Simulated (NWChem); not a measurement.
System: C₂H₂ClF; SMILES C(F)(=C)Cl

```xyz
6

C     -1.1824     1.1530     0.0000
C     -0.0579     0.4482     0.0000
F      1.1380     1.0040     0.0000
Cl     0.0280    -1.2671     0.0000
H     -2.1495     0.6546     0.0000
H     -1.1270     2.2422     0.0000
```
Atoms are numbered in this order, from 1.

Results from NWChem. Coordinates come from a PBE0/def2-SVP optimisation. Total energies of different functionals are on different scales.

```tsv
level	energy (Ha)	highest occupied level (eV)	orbital gap (eV)	dipole (D)
B3LYP/def2-TZVP	-637.5302	-7.40	7.00	1.19
PBE/def2-TZVP	-637.1339	-6.39	5.26	1.05
BLYP/def2-TZVP	-637.4744	-6.25	5.22	1.07
PW6B95/def2-TZVP	-638.0720	-7.73	7.65	1.23
LC-wPBE (HJS exchange hole, range parameter 0.4 per bohr)/def2-TZVP	-637.2373	-10.37	12.55	1.27
OLYP/def2-TZVP	-637.4841	-6.23	5.31	1.04
B3PW91/def2-TZVP	-637.4074	-7.43	7.05	1.20
B97-2/def2-TZVP	-637.4915	-7.37	7.18	1.20
PW91/def2-TZVP	-637.4472	(withheld)	5.25	1.06
```

Complete the blanks.


- PW91/def2-TZVP, highest occupied level (eV): -6.44
